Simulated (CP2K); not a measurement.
# InN2H5 (SMILES [NH2][InH][NH2]), step by step, part 2 of 2

CP2K 2026.2. Earlier steps stand in the parts before.

**5. Energy and gradient at Pade/TZVP-MOLOPT-SCAN-GTH (core potential, ngrids 4) (run 4)**

molecule.inp reads:

```
&GLOBAL
    PROJECT molecule
    RUN_TYPE ENERGY_FORCE
    PRINT_LEVEL MEDIUM
&END GLOBAL

&FORCE_EVAL
    METHOD QS
    &DFT
        BASIS_SET_FILE_NAME BASIS_MOLOPT_UZH
        POTENTIAL_FILE_NAME GTH_POTENTIALS
        &QS
            METHOD GAPW
            EPS_DEFAULT 1.0E-10
        &END QS
        &MGRID
            CUTOFF 270
            REL_CUTOFF 50
            NGRIDS 4
        &END MGRID
        &POISSON
            PERIODIC NONE
            POISSON_SOLVER MULTIPOLE
        &END POISSON
        &SCF
            SCF_GUESS ATOMIC
            EPS_SCF 1.0E-06
            MAX_SCF 80
            ADDED_MOS 10
            &DIAGONALIZATION
                ALGORITHM STANDARD
            &END DIAGONALIZATION
            &MIXING
                METHOD BROYDEN_MIXING
                ALPHA 0.2
                NBUFFER 4
            &END MIXING
        &END SCF
        &XC
            &XC_FUNCTIONAL
                &PADE
                &END PADE
            &END XC_FUNCTIONAL
        &END XC
        &PRINT
            &MOMENTS
                PERIODIC F
                REFERENCE COM
                MAX_MOMENT 1
            &END MOMENTS
            &MO ON
                ENERGIES T
                OCCUPATION_NUMBERS T
                NDIGITS 6
                &EACH
                    QS_SCF 0
                &END EACH
                ADD_LAST NUMERIC
            &END MO
            &HIRSHFELD OFF
            &END HIRSHFELD
        &END PRINT
    &END DFT
    &SUBSYS
        &CELL
            ABC 9.6 10.2 9.4
            PERIODIC NONE
        &END CELL
        &COORD
            N     -1.011151     0.869987    -1.153136
            In     0.206549     0.576787     0.429364
            N      0.701249    -1.363213     0.683464
            H     -1.523551     0.088787    -1.532736
            H     -1.579651     1.701187    -1.197936
            H      0.757549     1.831187     1.441364
            H      1.570900    -1.614700     1.231800
            H      0.588049    -2.006113    -0.085136
        &END COORD
        &TOPOLOGY
            &CENTER_COORDINATES
            &END CENTER_COORDINATES
        &END TOPOLOGY
        &KIND N
            BASIS_SET TZVP-MOLOPT-SCAN-GTH-q5
            POTENTIAL GTH-BLYP-q5
        &END KIND
        &KIND In
            BASIS_SET TZVP-MOLOPT-SCAN-GTH-q13
            POTENTIAL GTH-BLYP-q13
        &END KIND
        &KIND H
            BASIS_SET TZVP-MOLOPT-SCAN-GTH-q1
            POTENTIAL GTH-BLYP-q1
        &END KIND
    &END SUBSYS
    &PRINT
        &FORCES ON
        &END FORCES
    &END PRINT
&END FORCE_EVAL
```

Launch:

```bash
$ OMP_NUM_THREADS=2 cp2k.psmp -i molecule.inp -o molecule.out
```

Standard output:

```text
CP2K| version string:                                       CP2K version 2026.2
[...]
 GLOBAL| Method name                                                        CP2K
[...]
 GLOBAL| Run type                                                   ENERGY_FORCE
[...]
 DFT| Spin restricted Kohn-Sham (RKS) calculation                            RKS
 DFT| Multiplicity                                                             1
[...]
 DFT| Charge                                                                   0
[...]
 FUNCTIONAL| PADE:
 QS| Method:                                                                GAPW
[...]
 QS| Density cutoff [a.u.]:                                                135.0
[...]
 QS| Relative density cutoff [a.u.]:                                        25.0
[...]
                             - Atoms:                                          8
[...]
                             - Spherical basis functions:                     98
[...]
 Number of electrons:                                                         28
[...]
     1 NoMix/Diag. 0.20E+00    0.4     1.37133180       -78.3209693910 -7.83E+01
[...]
    31 Broy./Diag. 0.20E+00    0.7     0.00000073       -78.7096233731 -3.53E-06
  *** SCF run converged in    31 steps ***
[...]
  Overlap energy of the core charge distribution:               0.00000037961565
  Self energy of the core charge distribution:               -146.86615934065122
  Core Hamiltonian energy:                                     44.89747208586882
  Hartree energy:                                              48.15193592980559
  Exchange-correlation energy:                                -13.73535755790323
[...]
 ENERGY| Total FORCE_EVAL ( QS ) energy [hartree]            -78.709617465222138
[...]
```

It took 23 s on 2 threads of Intel Xeon Platinum 8175M at 2.50GHz (Skylake/Cascade Lake), shared host; peak memory 0.76 GiB.

**6. Energy and gradient at Pade/TZVP-MOLOPT-SCAN-GTH (core potential, ngrids 4) (run 5)**

qs.inp reads:

```
&GLOBAL
   PROJECT qs
   RUN_TYPE ENERGY_FORCE
   PRINT_LEVEL MEDIUM
&END

&FORCE_EVAL
   METHOD QS
   &DFT
      BASIS_SET_FILE_NAME BASIS_MOLOPT_UZH
      POTENTIAL_FILE_NAME GTH_POTENTIALS
      &QS
         METHOD GAPW
         EPS_DEFAULT 1.0E-10
      &END
      &MGRID
         CUTOFF 270
         REL_CUTOFF 50
         NGRIDS 4
      &END
      &POISSON
         PERIODIC NONE
         POISSON_SOLVER MULTIPOLE
      &END
      &SCF
         SCF_GUESS ATOMIC
         EPS_SCF 1.0E-06
         MAX_SCF 80
         ADDED_MOS 10
         &DIAGONALIZATION
            ALGORITHM STANDARD
         &END
         &MIXING
            METHOD BROYDEN_MIXING
            ALPHA 0.2
            NBUFFER 4
         &END
      &END
      &XC
         &XC_FUNCTIONAL
            &PADE
            &END
         &END
      &END
      &PRINT
         &MOMENTS
            PERIODIC F
            REFERENCE COM
            MAX_MOMENT 1
         &END
         &MO ON
            ENERGIES T
            OCCUPATION_NUMBERS T
            NDIGITS 6
            &EACH
               QS_SCF 0
            &END
            ADD_LAST NUMERIC
         &END
         &HIRSHFELD OFF
         &END
      &END
   &END
   &SUBSYS
      &CELL
         ABC 9.6 10.2 9.4
         PERIODIC NONE
      &END
      &COORD
         N     -1.052481     0.881939    -1.179195
         In     0.165219     0.588739     0.403305
         N      0.659919    -1.351261     0.657405
         H     -1.564881     0.100739    -1.558795
         H     -1.620981     1.713139    -1.223995
         H      0.716219     1.843139     1.415305
         H      1.570900    -1.614700     1.231800
         H      0.546719    -1.994161    -0.111195
      &END
      &TOPOLOGY
         &CENTER_COORDINATES
         &END
      &END
      &KIND N
         BASIS_SET TZVP-MOLOPT-SCAN-GTH-q5
         POTENTIAL GTH-BLYP-q5
      &END
      &KIND In
         BASIS_SET TZVP-MOLOPT-SCAN-GTH-q13
         POTENTIAL GTH-BLYP-q13
      &END
      &KIND H
         BASIS_SET TZVP-MOLOPT-SCAN-GTH-q1
         POTENTIAL GTH-BLYP-q1
      &END
   &END
   &PRINT
      &FORCES ON
      &END
   &END
&END
```

Launch:

```bash
$ OMP_NUM_THREADS=2 cp2k.psmp qs.inp > qs.out
```

Standard output:

```text
CP2K| version string:                                       CP2K version 2026.2
[...]
 GLOBAL| Method name                                                        CP2K
[...]
 GLOBAL| Run type                                                   ENERGY_FORCE
[...]
 DFT| Spin restricted Kohn-Sham (RKS) calculation                            RKS
 DFT| Multiplicity                                                             1
[...]
 DFT| Charge                                                                   0
[...]
 FUNCTIONAL| PADE:
 QS| Method:                                                                GAPW
[...]
 QS| Density cutoff [a.u.]:                                                135.0
[...]
 QS| Relative density cutoff [a.u.]:                                        25.0
[...]
                             - Atoms:                                          8
[...]
                             - Spherical basis functions:                     98
[...]
 Number of electrons:                                                         28
[...]
     1 NoMix/Diag. 0.20E+00    0.5     1.37065558       -78.3130052179 -7.83E+01
[...]
    31 Broy./Diag. 0.20E+00    0.8     0.00000050       -78.7058530555 -4.23E-06
  *** SCF run converged in    31 steps ***
[...]
  Overlap energy of the core charge distribution:               0.00000036369632
  Self energy of the core charge distribution:               -146.86615934065122
  Core Hamiltonian energy:                                     44.84109952183469
  Hartree energy:                                              48.19810103846748
  Exchange-correlation energy:                                -13.71946196052400
[...]
 ENERGY| Total FORCE_EVAL ( QS ) energy [hartree]            -78.705847860078180
[...]
```

It took 25 s on 2 threads of Intel Xeon Platinum 8175M at 2.50GHz (Skylake/Cascade Lake), shared host; peak memory 0.76 GiB.

**7. Energy and forces at Pade/TZVP-MOLOPT-SCAN-GTH (core potential, ngrids 4) (run 6)**

molecule.inp reads:

```
&GLOBAL
 PROJECT molecule
 RUN_TYPE ENERGY_FORCE
 PRINT_LEVEL MEDIUM
&END

&FORCE_EVAL
 METHOD QS
 &DFT
  BASIS_SET_FILE_NAME BASIS_MOLOPT_UZH
  POTENTIAL_FILE_NAME GTH_POTENTIALS
  ! Quickstep
  &QS
   METHOD GAPW
   EPS_DEFAULT 1.0E-10
  &END
  &MGRID
   CUTOFF 270
   REL_CUTOFF 50
   NGRIDS 4
  &END
  ! cluster boundary conditions
  &POISSON
   PERIODIC NONE
   POISSON_SOLVER MULTIPOLE
  &END
  ! SCF settings
  &SCF
   SCF_GUESS ATOMIC
   EPS_SCF 1.0E-06
   MAX_SCF 80
   ADDED_MOS 10
   &DIAGONALIZATION
    ALGORITHM STANDARD
   &END
   &MIXING
    METHOD BROYDEN_MIXING
    ALPHA 0.2
    NBUFFER 4
   &END
  &END
  &XC
   &XC_FUNCTIONAL
    &PADE
    &END
   &END
  &END
  &PRINT
   &MOMENTS
    PERIODIC F
    REFERENCE COM
    MAX_MOMENT 1
   &END
   &MO ON
    ENERGIES T
    OCCUPATION_NUMBERS T
    NDIGITS 6
    &EACH
     QS_SCF 0
    &END
    ADD_LAST NUMERIC
   &END
   &HIRSHFELD OFF
   &END
  &END
 &END
 &SUBSYS
  &CELL
   ABC 9.7 10.2 9.4
   PERIODIC NONE
  &END
  &COORD
   N     -1.135305     0.905890    -1.231418
   In     0.082395     0.612690     0.351082
   N      0.577095    -1.327310     0.605182
   H     -1.647705     0.124690    -1.611018
   H     -1.703805     1.737090    -1.276218
   H      0.633395     1.867090     1.363082
   H      1.570900    -1.614700     1.231800
   H      0.463895    -1.970210    -0.163418
  &END
  &TOPOLOGY
   &CENTER_COORDINATES
   &END
  &END
  &KIND N
   BASIS_SET TZVP-MOLOPT-SCAN-GTH-q5
   POTENTIAL GTH-BLYP-q5
  &END
  &KIND In
   BASIS_SET TZVP-MOLOPT-SCAN-GTH-q13
   POTENTIAL GTH-BLYP-q13
  &END
  &KIND H
   BASIS_SET TZVP-MOLOPT-SCAN-GTH-q1
   POTENTIAL GTH-BLYP-q1
  &END
 &END
 ! extra output
 &PRINT
  &FORCES ON
  &END
 &END
&END
```

Launch:

```bash
$ OMP_NUM_THREADS=2 cp2k.psmp molecule.inp > molecule.out
```

Standard output:

```text
CP2K| version string:                                       CP2K version 2026.2
[...]
 GLOBAL| Method name                                                        CP2K
[...]
 GLOBAL| Run type                                                   ENERGY_FORCE
[...]
 DFT| Spin restricted Kohn-Sham (RKS) calculation                            RKS
 DFT| Multiplicity                                                             1
[...]
 DFT| Charge                                                                   0
[...]
 FUNCTIONAL| PADE:
 QS| Method:                                                                GAPW
[...]
 QS| Density cutoff [a.u.]:                                                135.0
[...]
 QS| Relative density cutoff [a.u.]:                                        25.0
[...]
                             - Atoms:                                          8
[...]
                             - Spherical basis functions:                     98
[...]
 Number of electrons:                                                         28
[...]
     1 NoMix/Diag. 0.20E+00    0.4     1.36937989       -78.2929054959 -7.83E+01
[...]
    31 Broy./Diag. 0.20E+00    0.7     0.00000040       -78.6920777818 -1.41E-07
  *** SCF run converged in    31 steps ***
[...]
  Overlap energy of the core charge distribution:               0.00000036028231
  Self energy of the core charge distribution:               -146.86615934065122
  Core Hamiltonian energy:                                     44.74935845565121
  Hartree energy:                                              48.27850902190782
  Exchange-correlation energy:                                -13.69106007349235
[...]
 ENERGY| Total FORCE_EVAL ( QS ) energy [hartree]            -78.692075902678951
[...]
```

Run time: 25 s. Hardware: 2 threads of Intel Xeon Platinum 8175M at 2.50GHz (Skylake/Cascade Lake), shared host; peak memory 0.76 GiB.

**8. What came out**

This closing draws on all 2 parts.

```
                                                  quantity         value
            run 1, Pade/TZVP-MOLOPT-SCAN-GTH: total energy  -78.69655 Eh
           run 1, Pade/TZVP-MOLOPT-SCAN-GTH: dipole moment        0.31 D
             run 1, Pade/TZVP-MOLOPT-SCAN-GTH: HOMO energy      -5.53 eV
             run 1, Pade/TZVP-MOLOPT-SCAN-GTH: LUMO energy      -1.32 eV
           run 1, Pade/TZVP-MOLOPT-SCAN-GTH: HOMO–LUMO gap       4.20 eV
run 1, Pade/TZVP-MOLOPT-SCAN-GTH: largest force on an atom    7.284 eV/Å
            run 2, Pade/TZVP-MOLOPT-SCAN-GTH: total energy  -78.70638 Eh
           run 2, Pade/TZVP-MOLOPT-SCAN-GTH: dipole moment        0.30 D
             run 2, Pade/TZVP-MOLOPT-SCAN-GTH: HOMO energy      -5.51 eV
             run 2, Pade/TZVP-MOLOPT-SCAN-GTH: LUMO energy      -1.31 eV
run 2, Pade/TZVP-MOLOPT-SCAN-GTH: largest force on an atom    3.521 eV/Å
            run 3, Pade/TZVP-MOLOPT-SCAN-GTH: total energy  -78.71020 Eh
           run 3, Pade/TZVP-MOLOPT-SCAN-GTH: dipole moment        0.29 D
             run 3, Pade/TZVP-MOLOPT-SCAN-GTH: HOMO energy      -5.50 eV
run 3, Pade/TZVP-MOLOPT-SCAN-GTH: largest force on an atom    0.812 eV/Å
            run 4, Pade/TZVP-MOLOPT-SCAN-GTH: total energy  -78.70962 Eh
           run 4, Pade/TZVP-MOLOPT-SCAN-GTH: dipole moment        0.28 D
             run 4, Pade/TZVP-MOLOPT-SCAN-GTH: HOMO energy      -5.49 eV
             run 4, Pade/TZVP-MOLOPT-SCAN-GTH: LUMO energy      -1.30 eV
           run 4, Pade/TZVP-MOLOPT-SCAN-GTH: HOMO–LUMO gap       4.19 eV
run 4, Pade/TZVP-MOLOPT-SCAN-GTH: largest force on an atom    1.640 eV/Å
            run 5, Pade/TZVP-MOLOPT-SCAN-GTH: total energy  -78.70585 Eh
           run 5, Pade/TZVP-MOLOPT-SCAN-GTH: dipole moment        0.27 D
             run 5, Pade/TZVP-MOLOPT-SCAN-GTH: HOMO energy      -5.48 eV
run 5, Pade/TZVP-MOLOPT-SCAN-GTH: largest force on an atom    2.975 eV/Å
            run 6, Pade/TZVP-MOLOPT-SCAN-GTH: total energy  -78.69208 Eh
```
